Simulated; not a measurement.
This script for a single point in a Gaussian basis of CH6AlBO, SMILES OC[BH][AlH2] with the program's Python interface holds a mistake.

`energy.py`
```python
"""Single point of CH6AlBO in a Gaussian basis."""

from pathlib import Path

import dft as az

geometry_ang = [
    ("O", [-1.1154, -1.1616, -1.5885]),
    ("C", [-0.3197, -0.1754, -1.0123]),
    ("B", [-0.2764, -0.4281, 0.54]),
    ("Al", [0.998, 0.7947, 1.748]),
    ("H", [-1.1696, -0.9173, -2.5886]),
    ("H", [0.7067, -0.2452, -1.4396]),
    ("H", [-0.6794, 0.8554, -1.186]),
    ("H", [-0.8157, -1.2966, 1.0395]),
    ("H", [0.9984, 0.5397, 3.3676]),
    ("H", [1.7562, 1.9834, 1.1228]),
]
molecule = az.Crystal.molecule()
for symbol, xyz in geometry_ang:
    molecule = molecule.atom(symbol, xyz)

job = (
    molecule.calculation()
    .basis(gaussian="def2-TZVPP")
    .correlation("MP2")
    .charge(0.5)
    .orbitals()
)
print(job.to_yaml())
res = job.run(threads=1, runs_dir="runs")
summary = res.report

print("reference energy %16.6f eV" % summary["reference_energy_ev"])
print("total energy     %16.6f eV" % summary["free_energy_ev"])
print("occupied orbitals outside the frozen core (up, down):", summary["n_occupied"], " frozen:", summary["n_frozen"], " virtual:", summary["n_virtual"])

parts = summary["correlation"]
for name in ("random_phase", "coupled_cluster", "perturbative"):
    if name in parts:
        print(f"{name:16s} {parts[name]['energy']['hartree']:12.7f} Ha")
if "second_order" in parts:
    pair = parts["second_order"]
    print(f"MP2 same spin {pair['same_spin']['hartree']:.7f} Ha, opposite spin {pair['opposite_spin']['hartree']:.7f} Ha")

field = summary["mean_field"]
print("<S^2> =", round(abs(field["state"]["spin_squared"]), 4), " all-electron relativity setting:", field["relativity"])
print("passes:", field["passes"])
if "symmetry" in field:
    print("occupied orbitals by irrep:", field["symmetry"]["occupied"])

lines = Path(summary["orbitals_path"]).read_text().splitlines()
field_of = lambda key: [line.split("=")[1].strip() for line in lines if line.startswith(key)]
orbitals = [(27.211386 * float(e), s, float(n)) for e, s, n in zip(field_of("Ene="), field_of("Spin="), field_of("Occup="))]
homo = max(e for e, _, n in orbitals if n > 0.5)
lumo = min(e for e, _, n in orbitals if n < 0.5)
print(f"HOMO {homo:.3f} eV, LUMO {lumo:.3f} eV, gap {lumo - homo:.3f} eV")
```

```console
$ python energy.py
crystal:
  periodic: [false, false, false]
  atoms:
    - { symbol: O, position_ang: [-1.1154, -1.1616, -1.5885] }
    - { symbol: C, position_ang: [-0.3197, -0.1754, -1.0123] }
    - { symbol: B, position_ang: [-0.2764, -0.4281, 0.54] }
    - { symbol: Al, position_ang: [0.998, 0.7947, 1.748] }
    - { symbol: H, position_ang: [-1.1696, -0.9173, -2.5886] }
    - { symbol: H, position_ang: [0.7067, -0.2452, -1.4396] }
    - { symbol: H, position_ang: [-0.6794, 0.8554, -1.186] }
    - { symbol: H, position_ang: [-0.8157, -1.2966, 1.0395] }
    - { symbol: H, position_ang: [0.9984, 0.5397, 3.3676] }
    - { symbol: H, position_ang: [1.7562, 1.9834, 1.1228] }
basis:
  gaussian:
    orbitals: def2-TZVPP
total_charge: 0.5
correlation:
  method: mp2
output:
  orbitals: {}

Traceback (most recent call last):
  File "energy.py", line 31, in <module>
    res = job.run(threads=1, runs_dir="runs")
  ...
dft.RefusalError: invalid value for `total_charge`: a molecule in open space takes a whole number
```
(Library frames cut from the traceback.)

Why does it end like this?

The fault: a molecule's charge must be whole. The change:

```diff
--- before
+++ after
@@ -26,3 +26,2 @@
     .correlation("MP2")
-    .charge(0.5)
     .orbitals()
```

With that change:

```console
$ python energy.py
crystal:
  periodic: [false, false, false]
  atoms:
    - { symbol: O, position_ang: [-1.1154, -1.1616, -1.5885] }
    - { symbol: C, position_ang: [-0.3197, -0.1754, -1.0123] }
    - { symbol: B, position_ang: [-0.2764, -0.4281, 0.54] }
    - { symbol: Al, position_ang: [0.998, 0.7947, 1.748] }
    - { symbol: H, position_ang: [-1.1696, -0.9173, -2.5886] }
    - { symbol: H, position_ang: [0.7067, -0.2452, -1.4396] }
    - { symbol: H, position_ang: [-0.6794, 0.8554, -1.186] }
    - { symbol: H, position_ang: [-0.8157, -1.2966, 1.0395] }
    - { symbol: H, position_ang: [0.9984, 0.5397, 3.3676] }
    - { symbol: H, position_ang: [1.7562, 1.9834, 1.1228] }
basis:
  gaussian:
    orbitals: def2-TZVPP
correlation:
  method: mp2
output:
  orbitals: {}

reference energy    -10416.784392 eV
total energy        -10432.912587 eV
occupied orbitals outside the frozen core (up, down): [11, 11]  frozen: 8  virtual: [200, 200]
MP2 same spin -0.1236614 Ha, opposite spin -0.4690388 Ha
<S^2> = 0.0  all-electron relativity setting: none
passes: {'evaluations': 13, 'products': 48}
occupied orbitals by irrep: [{'A': 19}, {'A': 19}]
HOMO -9.713 eV, LUMO 0.367 eV, gap 10.080 eV
```

Total energies depend on the basis set; only differences at equal settings carry meaning. The geometry is a force-field or estimated start, not a minimum of this method, and the basis set is short of its limit. Levels such as HOMO and LUMO are orbital energies: in Hartree-Fock the gap is too wide and the LUMO hangs on the basis. Inner cores stay frozen, so this is valence correlation. S² is that of the Hartree-Fock reference. Hardware and time: 6.8 s on 1 thread of Arm Neoverse V1, on a shared host, peak memory 0.47 GiB.
